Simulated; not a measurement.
# Indium, beta-Sn type under BLYP: structure, energy and stiffness

Aim: take indium in the beta-Sn type structure, relax it, solve it on a dense k-mesh, then scale the cell to 7 volumes from 88 to 112 % of the relaxed one and try a fit of the equation of state. Spin polarisation is left out. The k-meshes are 11×11×8 for the relaxation; 17×17×13 for the dense run; 11×11×9 for the volumes.

Computed with an electronic-structure code (DFT BLYP, plane waves (420 eV) with PAW, scalar-relativistic; the PAW data stem from PBE, with regenerated cores, unless a step says otherwise).

### 1 The system as given

The structure is tetragonal, space group I4_1/amd (No. 141). Conventional cell: a = 5.859 Å, b = 5.859 Å, c = 3.199 Å, α = 90.00°, β = 90.00°, γ = 90.00°. Around In (site symmetry -4m2) lie 6 In at 3.04 to 3.20 Å.

As a file:

```xyz
2
Lattice="-2.9294 2.9294 1.5994 2.9294 -2.9294 1.5994 2.9294 2.9294 -1.5994" Properties=species:S:1:pos:R:3 pbc="T T T"
In    0.0000    0.0000    0.0000
In    0.0000    2.9294    0.7997
```

### 2 Relaxing cell and atoms

Contents of input.yaml:

```yaml
crystal:
  lattice:
    - [-2.9293900315, 2.9293900315, 1.5994469572]
    - [2.9293900315, -2.9293900315, 1.5994469572]
    - [2.9293900315, 2.9293900315, -1.5994469572]
  atoms:
    - { symbol: In, position: [0.0, 0.0, 0.0] }
    - { symbol: In, position: [0.75, 0.25, 0.5] }
hamiltonian:
  xc: blyp
  pseudopotentials:
    kind: paw
    paw:
      In: "pseudopotentials/In.paw"
basis:
  ecutwfc: 420
  fft_grid_basis: typed
kpoints:
  mp_grid: { grid: [11, 11, 8], shift: [0, 0, 0] }
magnetization:
  spin_polarized: false
scf:
  occupations: { method: fermi_dirac, width: 0.1 }
relax:
  max_steps: 60
  f_tol: 0.01
  cell: {}
```

What it wrote:

```text
Warning: crystal.symmetry: narrowed to the stabiliser of the k-point mesh — unitary ops 16 → 4; excluded 12 operations that carry a point of the 11×11×8 mesh (shift [0, 0, 0]) off the mesh (the run samples exactly the mesh kpoints.mp_grid names, as under crystal.symmetry.detect: false, and its converged state has the mesh's symmetry, not the crystal's; ε∞, the Born charges and the force constants of a linear response (`dielectric:` by the response, `phonons.method: dfpt`) are averaged over those of the crystal's operations that the state keeps within a tolerance, where `mesh_tensors`, `unaveraged_element` or `gamma_mean_max_change_ev_ang2` stands beside them; a row that `dielectric.field_direction` solves alone is averaged likewise, with nothing beside; a Γ-centred mesh of equal divisions is mapped onto itself by every operation and keeps the whole group, as does a half-shifted one under kpoints.further_shifts: images)
Warning: RAYON_NUM_THREADS=2 ignored (pool sized by the plan → 2); use --threads N
Engine: dft, x86_64-unknown-linux-gnu
Pseudopotentials: kind: paw
Pseudopotential: In, paw, valence charge 13, recommended cutoff 420 eV (normal), <dir>
Functional definition: BLYP
  parameter beta = 0.0042
  parameter a = 0.04918
  parameter b = 0.132
  parameter c = 0.2533
  parameter d = 0.349
  exchange = b88_x(beta = beta)
  correlation = lyp_c(a = a, b = b, c = c, d = d)
Crystal: 2 atoms, lattice volume = 54.902 Å³
Basis set: ecut = 420 eV, 1109 PW (Γ), exchange–correlation on 60×60×60 points (8 copies of the dense FFT grid, shifted against one another)
Bands: 17, of which v1, the nominal top of the filled ones, is band 13 counted from 1 (12 counted from 0)
Symmetry: 4 space group operations
k-points: 270 of 968
Non-local potential: In, projectors of the file, l = 0: 2, l = 1: 2, l = 2: 2, l = 3: 2
PAW form: soft (Blöchl's): semilocal exchange-correlation on the pseudo side does not see the compensation charge
PAW frozen core: In, regenerated for the run's functional, and the local potential with it (the file was generated under x = pbe(κ = 0.804, μ = 0.2195149727645171), c = pbe(β = 0.06672455060314922))
PAW one-centre angular grid: In, 590 points (default); XC on 64 Gauss nodes
Initial density: superposition of atomic densities (neutral atoms: chi_scale 0, normalization atom), corrected by the library's trained network
Initial wavefunctions: pseudopotential atomic-orbital guess
Functional: x = b88, c = lyp
SCF iter   1: F=—  HF=-11227.464009 eV  |F-HF|=—  |Δ(HF+E_count)|=         —  Δρ=5.96e-3  dr2=1.53e-2  ethr=1.77e-3  ⟨swp⟩=5.4  Hψ=22563  notcnv=0
preconditioner: auto → Kerker (q_TF=auto, 2.409 Å⁻¹)  [metal: Δε(μ)=0.017 eV  Ē_g=16.099 eV  σ=0.100 eV  W_gap=0.04  n_scr=16 (ndim 8)  ℏωp=25.6 eV  f_vac=0.000  D(μ)=1.13/eV (n_scr^D=4)]
SCF iter   2: F=—  HF=-11227.462008 eV  |F-HF|=—  |Δ(HF+E_count)|=   2.00e-3  Δρ=3.98e-3  dr2=7.43e-3  ethr=5.87e-5  ⟨swp⟩=1.0  Hψ=6750  notcnv=0
SCF iter   3: F=—  HF=-11227.462073 eV  |F-HF|=—  |Δ(HF+E_count)|=   6.43e-5  Δρ=1.39e-3  dr2=8.56e-4  ethr=2.86e-5  ⟨swp⟩=2.0  Hψ=8122  notcnv=0
SCF iter   4: F=—  HF=-11227.461868 eV  |F-HF|=—  |Δ(HF+E_count)|=   2.05e-4  Δρ=3.52e-4  dr2=1.17e-4  ethr=3.29e-6  ⟨swp⟩=2.0  Hψ=7309  notcnv=0
SCF iter   5: F=—  HF=-11227.461900 eV  |F-HF|=—  |Δ(HF+E_count)|=   3.24e-5  Δρ=2.19e-4  dr2=1.82e-5  ethr=4.49e-7  ⟨swp⟩=2.0  Hψ=8098  notcnv=0
SCF iter   6: F=—  HF=-11227.461902 eV  |F-HF|=—  |Δ(HF+E_count)|=   1.62e-6  Δρ=8.94e-5  dr2=2.86e-6  ethr=6.99e-8  ⟨swp⟩=2.2  Hψ=6007  notcnv=0
SCF iter   7: F=-11227.461901 eV  HF=-11227.461901 eV  |F-HF|=3.10e-8  |Δ(HF+E_count)|=   8.32e-7  Δρ=9.70e-6  dr2=3.49e-8  ethr=3.85e-10  ⟨swp⟩=3.3  Hψ=18494  notcnv=0
SCF 1 converged in 7 iterations: F = -11227.461901 eV  dr2 = 3.49e-8
relax step   1: F+E_penalty+E_count = -11227.46190087 eV  Δ(F+E_penalty+E_count) = +0.000e0 eV  max|allowed force component| = 5.285e-4 eV/Å  Δτ_max = 0.0000 Å  P = +5.522 GPa  Ω = 54.902 Å³  (7 SCF iters, dr2 threshold 1.00e-7 eV, accepted)
Crystal: 2 atoms, lattice volume = 61.939 Å³
Basis set: ecut = 420 eV, 1229 PW (Γ), exchange–correlation on 60×60×60 points (8 copies of the dense FFT grid, shifted against one another)
Initial density: handed on by an earlier stage of this run
Initial wavefunctions: those handed on with the density
iter 1 solved again at ethr=2.03e-5 eV; its pass at ethr=3.10e-3 eV (dr2=5.28e-3 eV) is discarded
SCF iter   1: F=—  HF=-11227.604982 eV  |F-HF|=—  |Δ(HF+E_count)|=         —  Δρ=2.77e-3  dr2=5.23e-3  ethr=2.03e-5  ⟨swp⟩=1.2  Hψ=32581  notcnv=0
preconditioner: auto → Kerker (q_TF=auto, 2.361 Å⁻¹)  [metal: Δε(μ)=0.012 eV  Ē_g=15.666 eV  σ=0.100 eV  W_gap=0.03  n_scr=16 (ndim 8)  ℏωp=24.1 eV  f_vac=0.000  D(μ)=1.19/eV (n_scr^D=4)]
SCF iter   2: F=—  HF=-11227.604169 eV  |F-HF|=—  |Δ(HF+E_count)|=   8.13e-4  Δρ=1.78e-3  dr2=1.78e-3  ethr=2.01e-5  ⟨swp⟩=2.0  Hψ=8094  notcnv=0
SCF iter   3: F=—  HF=-11227.604182 eV  |F-HF|=—  |Δ(HF+E_count)|=   1.30e-5  Δρ=4.00e-4  dr2=9.81e-5  ethr=6.83e-6  ⟨swp⟩=3.0  Hψ=8176  notcnv=0
SCF iter   4: F=—  HF=-11227.604204 eV  |F-HF|=—  |Δ(HF+E_count)|=   2.20e-5  Δρ=6.81e-5  dr2=1.92e-6  ethr=3.77e-7  ⟨swp⟩=3.0  Hψ=8158  notcnv=0
SCF iter   5: F=-11227.604207 eV  HF=-11227.604207 eV  |F-HF|=3.62e-8  |Δ(HF+E_count)|=   3.12e-6  Δρ=9.34e-6  dr2=7.06e-8  ethr=7.69e-10  ⟨swp⟩=5.0  Hψ=17247  notcnv=0
SCF 2 converged in 5 iterations: F = -11227.604207 eV  dr2 = 7.06e-8
relax step   2: F+E_penalty+E_count = -11227.60420699 eV  Δ(F+E_penalty+E_count) = -1.423e-1 eV  max|allowed force component| = 1.131e-3 eV/Å  Δτ_max = 0.0002 Å  P = +1.238 GPa  Ω = 61.939 Å³  energy of the carried Pulay correction = -1.055e-3 eV  (5 SCF iters, dr2 threshold 2.00e-7 eV, accepted)
Crystal: 2 atoms, lattice volume = 64.347 Å³
Basis set: ecut = 420 eV, 1269 PW (Γ), exchange–correlation on 60×60×60 points (8 copies of the dense FFT grid, shifted against one another)
iter 1 solved again at ethr=1.50e-6 eV; its pass at ethr=3.10e-3 eV (dr2=3.91e-4 eV) is discarded
SCF iter   1: F=—  HF=-11227.617814 eV  |F-HF|=—  |Δ(HF+E_count)|=         —  Δρ=8.48e-4  dr2=5.50e-4  ethr=1.50e-6  ⟨swp⟩=2.0  Hψ=31517  notcnv=0
preconditioner: auto → Kerker (q_TF=auto, 2.346 Å⁻¹)  [metal: Δε(μ)=0.013 eV  Ē_g=15.488 eV  σ=0.100 eV  W_gap=0.03  n_scr=16 (ndim 8)  ℏωp=23.6 eV  f_vac=0.000  D(μ)=1.21/eV (n_scr^D=4)]
SCF iter   2: F=—  HF=-11227.617741 eV  |F-HF|=—  |Δ(HF+E_count)|=   7.30e-5  Δρ=5.51e-4  dr2=2.10e-4  ethr=1.50e-6  ⟨swp⟩=2.0  Hψ=8111  notcnv=0
SCF iter   3: F=—  HF=-11227.617733 eV  |F-HF|=—  |Δ(HF+E_count)|=   7.97e-6  Δρ=1.15e-4  dr2=1.13e-5  ethr=8.07e-7  ⟨swp⟩=2.5  Hψ=6987  notcnv=0
SCF iter   4: F=—  HF=-11227.617731 eV  |F-HF|=—  |Δ(HF+E_count)|=   2.03e-6  Δρ=2.64e-5  dr2=4.36e-7  ethr=4.36e-8  ⟨swp⟩=2.5  Hψ=6751  notcnv=0
SCF iter   5: F=-11227.617732 eV  HF=-11227.617732 eV  |F-HF|=1.55e-8  |Δ(HF+E_count)|=   3.04e-7  Δρ=5.23e-6  dr2=2.60e-8  ethr=7.69e-10  ⟨swp⟩=4.1  Hψ=16382  notcnv=0
SCF 3 converged in 5 iterations: F = -11227.617732 eV  dr2 = 2.60e-8
relax step   3: F+E_penalty+E_count = -11227.61773170 eV  Δ(F+E_penalty+E_count) = -1.352e-2 eV  max|allowed force component| = 4.200e-4 eV/Å  Δτ_max = 0.0007 Å  P = +0.303 GPa  Ω = 64.347 Å³  energy of the carried Pulay correction = -1.385e-3 eV  (5 SCF iters, dr2 threshold 2.00e-7 eV, accepted)
[... from here on, the SCF cycles and remarks between the steps are left out ...]
relax step   4: F+E_penalty+E_count = -11227.62279693 eV  Δ(F+E_penalty+E_count) = -5.065e-3 eV  max|allowed force component| = 8.284e-4 eV/Å  Δτ_max = 0.0031 Å  P = -0.143 GPa  Ω = 65.655 Å³  energy of the carried Pulay correction = -1.547e-3 eV  (5 SCF iters, dr2 threshold 2.00e-7 eV, accepted)
relax step   5: F+E_penalty+E_count = -11227.62611854 eV  Δ(F+E_penalty+E_count) = -3.322e-3 eV  max|allowed force component| = 8.939e-4 eV/Å  Δτ_max = 0.0025 Å  P = -0.086 GPa  Ω = 64.851 Å³  energy of the carried Pulay correction = -1.441e-3 eV  (5 SCF iters, dr2 threshold 2.00e-7 eV, accepted)
relax step   6: F+E_penalty+E_count = -11227.62709652 eV  Δ(F+E_penalty+E_count) = -9.780e-4 eV  max|allowed force component| = 1.158e-3 eV/Å  Δτ_max = 0.0060 Å  P = -0.018 GPa  Ω = 64.631 Å³  energy of the carried Pulay correction = -1.413e-3 eV  (5 SCF iters, dr2 threshold 2.00e-7 eV, accepted)
relax step   7: F+E_penalty+E_count = -11227.62766974 eV  Δ(F+E_penalty+E_count) = -5.732e-4 eV  max|allowed force component| = 5.137e-3 eV/Å  Δτ_max = 0.0010 Å  P = +0.144 GPa  Ω = 64.319 Å³  energy of the carried Pulay correction = -1.377e-3 eV  (5 SCF iters, dr2 threshold 1.77e-7 eV, accepted)
relax step   8: F+E_penalty+E_count = -11227.62820490 eV  Δ(F+E_penalty+E_count) = -5.352e-4 eV  max|allowed force component| = 5.487e-4 eV/Å  Δτ_max = 0.0041 Å  P = -0.002 GPa  Ω = 64.669 Å³  energy of the carried Pulay correction = -1.422e-3 eV  (4 SCF iters, dr2 threshold 1.54e-7 eV, accepted)
relax step   9: F+E_penalty+E_count = -11227.62864552 eV  Δ(F+E_penalty+E_count) = -4.406e-4 eV  max|allowed force component| = 3.673e-3 eV/Å  Δτ_max = 0.0038 Å  P = -0.131 GPa  Ω = 64.844 Å³  energy of the carried Pulay correction = -1.444e-3 eV  (5 SCF iters, dr2 threshold 1.43e-8 eV, accepted)
relax step  10: F+E_penalty+E_count = -11227.62700488 eV  Δ(F+E_penalty+E_count) = +1.641e-3 eV  max|allowed force component| = 4.237e-2 eV/Å  Δτ_max = 0.0246 Å  P = -0.249 GPa  Ω = 64.802 Å³  energy of the carried Pulay correction = -1.435e-3 eV  (6 SCF iters, dr2 threshold 1.16e-7 eV, rejected (line search))
relax step  11: F+E_penalty+E_count = -11227.62964071 eV  Δ(F+E_penalty+E_count) = -9.952e-4 eV  max|allowed force component| = 1.234e-3 eV/Å  Δτ_max = 0.0083 Å  P = -0.027 GPa  Ω = 64.445 Å³  energy of the carried Pulay correction = -1.390e-3 eV  (9 SCF iters, accepted)
relax step  12: F+E_penalty+E_count = -11227.62977490 eV  Δ(F+E_penalty+E_count) = -1.342e-4 eV  max|allowed force component| = 1.561e-2 eV/Å  Δτ_max = 0.0039 Å  P = +0.013 GPa  Ω = 64.117 Å³  energy of the carried Pulay correction = -1.345e-3 eV  (6 SCF iters, dr2 threshold 1.13e-8 eV, accepted)
relax step  13: F+E_penalty+E_count = -11227.63048104 eV  Δ(F+E_penalty+E_count) = -7.061e-4 eV  max|allowed force component| = 7.207e-4 eV/Å  Δτ_max = 0.0099 Å  P = +0.054 GPa  Ω = 63.952 Å³  energy of the carried Pulay correction = -1.323e-3 eV  (5 SCF iters, dr2 threshold 3.96e-8 eV, accepted)
relax step  14: F+E_penalty+E_count = -11227.63219711 eV  Δ(F+E_penalty+E_count) = -1.716e-3 eV  max|allowed force component| = 2.293e-2 eV/Å  Δτ_max = 0.0273 Å  P = +0.055 GPa  Ω = 63.523 Å³  energy of the carried Pulay correction = -1.267e-3 eV  (6 SCF iters, dr2 threshold 9.33e-8 eV, accepted)
relax step  15: F+E_penalty+E_count = -11227.63318186 eV  Δ(F+E_penalty+E_count) = -9.847e-4 eV  max|allowed force component| = 1.678e-3 eV/Å  Δτ_max = 0.0123 Å  P = -0.017 GPa  Ω = 63.871 Å³  energy of the carried Pulay correction = -1.312e-3 eV  (5 SCF iters, dr2 threshold 7.62e-8 eV, accepted)
relax step  16: F+E_penalty+E_count = -11227.63326263 eV  Δ(F+E_penalty+E_count) = -8.077e-5 eV  max|allowed force component| = 2.345e-4 eV/Å  Δτ_max = 0.0007 Å  P = +0.027 GPa  Ω = 63.825 Å³  energy of the carried Pulay correction = -1.304e-3 eV  (5 SCF iters, dr2 threshold 2.09e-8 eV, accepted)
relax step  17: F+E_penalty+E_count = -11227.63330757 eV  Δ(F+E_penalty+E_count) = -4.494e-5 eV  max|allowed force component| = 8.748e-4 eV/Å  Δτ_max = 0.0001 Å  P = -0.008 GPa  Ω = 63.892 Å³  energy of the carried Pulay correction = -1.313e-3 eV  (4 SCF iters, dr2 threshold 9.66e-9 eV, accepted)
relax step  18: F+E_penalty+E_count = -11227.63879515 eV  Δ(F+E_penalty+E_count) = -5.488e-3 eV  max|allowed force component| = 2.943e-5 eV/Å  Δτ_max = 0.0000 Å  P = +0.196 GPa  Ω = 63.892 Å³  stress off target by 3.71e-1 GPa  SCF on the basis re-selected at this cell (its energy is not comparable with the rows above)  (6 SCF iters)
relax step  19: F+E_penalty+E_count = -11227.64216286 eV  Δ(F+E_penalty+E_count) = -3.368e-3 eV  max|allowed force component| = 4.406e-3 eV/Å  Δτ_max = 0.0066 Å  P = +0.125 GPa  Ω = 64.033 Å³  energy of the carried Pulay correction = -2.521e-5 eV  (5 SCF iters, dr2 threshold 2.00e-7 eV, accepted)
relax step  20: F+E_penalty+E_count = -11227.64722047 eV  Δ(F+E_penalty+E_count) = -5.058e-3 eV  max|allowed force component| = 2.035e-2 eV/Å  Δτ_max = 0.0009 Å  P = +0.203 GPa  Ω = 63.725 Å³  energy of the carried Pulay correction = +2.624e-6 eV  (5 SCF iters, dr2 threshold 2.00e-7 eV, accepted)
relax step  21: F+E_penalty+E_count = -11227.64529750 eV  Δ(F+E_penalty+E_count) = +1.923e-3 eV  max|allowed force component| = 8.500e-2 eV/Å  Δτ_max = 0.0281 Å  P = +0.021 GPa  Ω = 64.286 Å³  energy of the carried Pulay correction = -8.422e-5 eV  (5 SCF iters, dr2 threshold 2.00e-7 eV, rejected (line search))
relax step  22: F+E_penalty+E_count = -11227.65049417 eV  Δ(F+E_penalty+E_count) = -3.274e-3 eV  max|allowed force component| = 8.231e-3 eV/Å  Δτ_max = 0.0016 Å  P = +0.134 GPa  Ω = 63.915 Å³  energy of the carried Pulay correction = -2.517e-5 eV  (9 SCF iters, accepted)
relax step  23: F+E_penalty+E_count = -11227.65333894 eV  Δ(F+E_penalty+E_count) = -2.845e-3 eV  max|allowed force component| = 5.489e-3 eV/Å  Δτ_max = 0.0039 Å  P = +0.037 GPa  Ω = 64.146 Å³  energy of the carried Pulay correction = -5.799e-5 eV  (5 SCF iters, dr2 threshold 2.00e-7 eV, accepted)
relax step  24: F+E_penalty+E_count = -11227.65510325 eV  Δ(F+E_penalty+E_count) = -1.764e-3 eV  max|allowed force component| = 4.624e-3 eV/Å  Δτ_max = 0.0012 Å  P = +0.060 GPa  Ω = 63.779 Å³  energy of the carried Pulay correction = -1.212e-5 eV  (5 SCF iters, dr2 threshold 1.38e-7 eV, accepted)
relax step  25: F+E_penalty+E_count = -11227.65546679 eV  Δ(F+E_penalty+E_count) = -3.635e-4 eV  max|allowed force component| = 1.529e-3 eV/Å  Δτ_max = 0.0003 Å  P = +0.007 GPa  Ω = 63.980 Å³  energy of the carried Pulay correction = -3.688e-5 eV  (4 SCF iters, dr2 threshold 9.99e-8 eV, accepted)
relax step  26: F+E_penalty+E_count = -11227.65548892 eV  Δ(F+E_penalty+E_count) = -2.213e-5 eV  max|allowed force component| = 4.350e-3 eV/Å  Δτ_max = 0.0020 Å  P = +0.005 GPa  Ω = 63.998 Å³  energy of the carried Pulay correction = -4.018e-5 eV  (7 SCF iters, accepted)
Basis set: ecut = 420 eV, 1257 PW (Γ), exchange–correlation on 72×72×54 points (8 copies of the dense FFT grid, shifted against one another)
iter 1 solved again at ethr=3.79e-7 eV; its pass at ethr=3.10e-3 eV (dr2=9.85e-5 eV) is discarded
SCF iter   1: F=—  HF=-11227.655726 eV  |F-HF|=—  |Δ(HF+E_count)|=         —  Δρ=7.84e-5  dr2=5.18e-7  ethr=3.79e-7  ⟨swp⟩=2.1  Hψ=32839  notcnv=0
SCF iter   2: F=—  HF=-11227.655735 eV  |F-HF|=—  |Δ(HF+E_count)|=   9.01e-6  Δρ=4.16e-5  dr2=1.47e-7  ethr=1.99e-9  ⟨swp⟩=2.2  Hψ=8068  notcnv=0
SCF iter   3: F=—  HF=-11227.655738 eV  |F-HF|=—  |Δ(HF+E_count)|=   3.04e-6  Δρ=2.34e-6  dr2=1.51e-9  ethr=5.64e-10  ⟨swp⟩=2.1  Hψ=7532  notcnv=0
SCF iter   4: F=—  HF=-11227.655738 eV  |F-HF|=—  |Δ(HF+E_count)|=  5.20e-10  Δρ=5.95e-7  dr2=8.38e-11  ethr=5.80e-12  ⟨swp⟩=2.0  Hψ=8156  notcnv=0
SCF iter   5: F=-11227.655738 eV  HF=-11227.655738 eV  |F-HF|=0.00e0  |Δ(HF+E_count)|=  8.51e-10  Δρ=1.42e-7  dr2=9.61e-12  ethr=1.00e-12  ⟨swp⟩=6.0  Hψ=20862  notcnv=0
SCF 27 converged in 5 iterations: F = -11227.655738 eV  dr2 = 9.61e-12
relax step  27: F+E_penalty+E_count = -11227.65573756 eV  Δ(F+E_penalty+E_count) = -2.486e-4 eV  max|allowed force component| = 4.315e-3 eV/Å  Δτ_max = 0.0000 Å  P = +0.002 GPa  Ω = 63.998 Å³  stress off target by 3.01e-2 GPa  SCF on the basis re-selected at this cell (its energy is not comparable with the rows above)  (5 SCF iters)
basis re-selected at this cell: Δ(F+E_penalty+E_count) = -2.486e-4 eV, ΔP = -0.003 GPa vs the last step (what re-selecting the basis moved, of the pressure what is left beyond the Pulay correction that the steps carried, after the strain that the cell walked since its last selection, with what the two solves' SCF thresholds leave and, on support functions, any second-order correction that the steps lacked; it is no measure of the basis error at this ecutwfc). The dense FFT grid was sized anew with the basis: this SCF ran on 36×36×27 points, the steps before it on 36×36×30, so part of this shift can come from that change (see relax.cell in the input reference). This SCF's stress stands 3.01e-2 GPa from its target on what of the cell is left free (relax.cell.stress_tol is 5.00e-2 GPa) and its largest allowed force component is 4.32e-3 eV/Å (relax.f_tol is 1.00e-2 eV/Å): within both
SCF converged after 5 iterations
Free energy (F): -11227.655738 eV
Harris-Foulkes:  -11227.655738 eV  (|F-HF|=0.00e0)
Internal energy: -11227.622534 eV  (E = F + TS)
E sigma→0 (E₀):  -11227.639136 eV
Entropy (-TS):   -0.033203 eV (-16.602 meV/atom)
Fermi energy:    8.090188 eV
--- Per-component energies (eV) ---
  E_band       = -100.501698
  E_kinetic    = 481.220263
  E_local      = -2429.158090  (includes V_loc(G=0)·N_el)
  E_nonlocal   = 728.056943
  E_hartree    = 952.127199
  E_xc         = -426.920177
  E_vxc        = -195.041476  (∫ρ·V_xc dr)
  E_paw        = -8338.370262  (= ΣΔE_a)
  E_vpaw       = -589.833622  (= ΣTr[D̂ρ^β])
  E_aug_tail   = 0.000053  (compensation charges beyond the density's cutoff)
  E_ewald      = -2194.200200
  E_core_change = -0.378263  (= ΣΔE_core)
  E_smearing   = -0.033203  (= −TS)
  E_closure    = -0.000000  (closes the sum)
  Σ components = -11227.655738   (vs F -11227.655738, Δ=0.00e0)
--- Forces (eV/Å), atoms counted from 1 ---
  atom   1  In    -0.00431508     0.00431508     0.00000000
  atom   2  In     0.00431508    -0.00431508     0.00000000
  max |Σ_I F_I| component: 0.00e0 eV/Å
--- Stress (GPa, compression-positive) ---
        0.011594      -0.018499      -0.002447
       -0.018499       0.011594      -0.002447
       -0.002447      -0.002447      -0.016633
  P = ⅓ Tr σ = 0.0022 GPa (0.022 kbar)
--- Relaxed structure (25 steps of the walk, 23 accepted, 2 SCFs on fresh bases) ---
  F+E_penalty+E_count = -11227.65573756 eV   max|allowed force component| = 4.315e-3 eV/Å   (the final SCF, on the basis selected at the relaxed cell)
  cell:  # Å, volume = 63.9977 Å³
    - [-3.325377956667392, 3.7854499987479127, 1.6092577192966242]
    - [3.7854499987479127, -3.325377956667392, 1.6092577192966242]
    - [2.6867432320801843, 2.6867432320801843, -0.7666349316038896]
  atoms:
    - { symbol: In, position: [0.006700009690365636, -0.006700009690365636, 0.0] }
    - { symbol: In, position: [0.743299990309634, 0.25670000969036566, 0.4999999999999997] }
```

Wall time 1.8 min (2 threads of an x86-64 CPU, shared host); peak memory 0.62 GiB.

The walk, from the log:

```csv
step,energy change (meV/atom),largest force (eV/Å),pressure (GPa),volume (Å³/atom),accepted
1,0.00,0.0005,5.52,27.451,yes
2,-71.15,0.0011,1.24,30.970,yes
3,-77.92,0.0004,0.30,32.173,yes
4,-80.45,0.0008,-0.14,32.827,yes
5,-82.11,0.0009,-0.09,32.426,yes
6,-82.60,0.0012,-0.02,32.315,yes
7,-82.88,0.0051,0.14,32.159,yes
8,-83.15,0.0005,0.00,32.334,yes
9,-83.37,0.0037,-0.13,32.422,yes
10,-82.55,0.0424,-0.25,32.401,no
11,-83.87,0.0012,-0.03,32.223,yes
12,-83.94,0.0156,0.01,32.058,yes
13,-84.29,0.0007,0.05,31.976,yes
14,-85.15,0.0229,0.06,31.762,yes
15,-85.64,0.0017,-0.02,31.936,yes
16,-85.68,0.0002,0.03,31.913,yes
17,-85.70,0.0009,-0.01,31.946,yes
18,-88.45,0.0000,0.20,31.946,yes
19,-90.13,0.0044,0.13,32.016,yes
20,-92.66,0.0204,0.20,31.862,yes
21,-91.70,0.0850,0.02,32.143,no
22,-94.30,0.0082,0.13,31.957,yes
23,-95.72,0.0055,0.04,32.073,yes
24,-96.60,0.0046,0.06,31.890,yes
25,-96.78,0.0015,0.01,31.990,yes
26,-96.79,0.0044,0.01,31.999,yes
27,-96.92,0.0043,0.00,31.999,yes
```

Steps that repeat a cell are solved on a basis chosen anew, so their changes of energy are no gain of the relaxation.

The cell of the run, before and after:

|  | before | after | change |
| --- | --- | --- | --- |
| a (Å) | 4.441 | 5.289 | +19.1 % |
| b (Å) | 4.441 | 5.289 | +19.1 % |
| c (Å) | 4.441 | 3.876 | -12.7 % |
| α (°) | 97.45 | 89.99 | -7.7 % |
| β (°) | 97.45 | 89.99 | -7.7 % |
| γ (°) | 137.78 | 143.83 | +4.4 % |
| volume (Å³/atom) | 27.451 | 31.999 | +16.6 % |
| shortest distance (Å) | 3.037 | 3.282 | +8.1 % |
| space group (spins left aside) | I4_1/amd | Cmcm | changed |

[end of part 1 of 2]
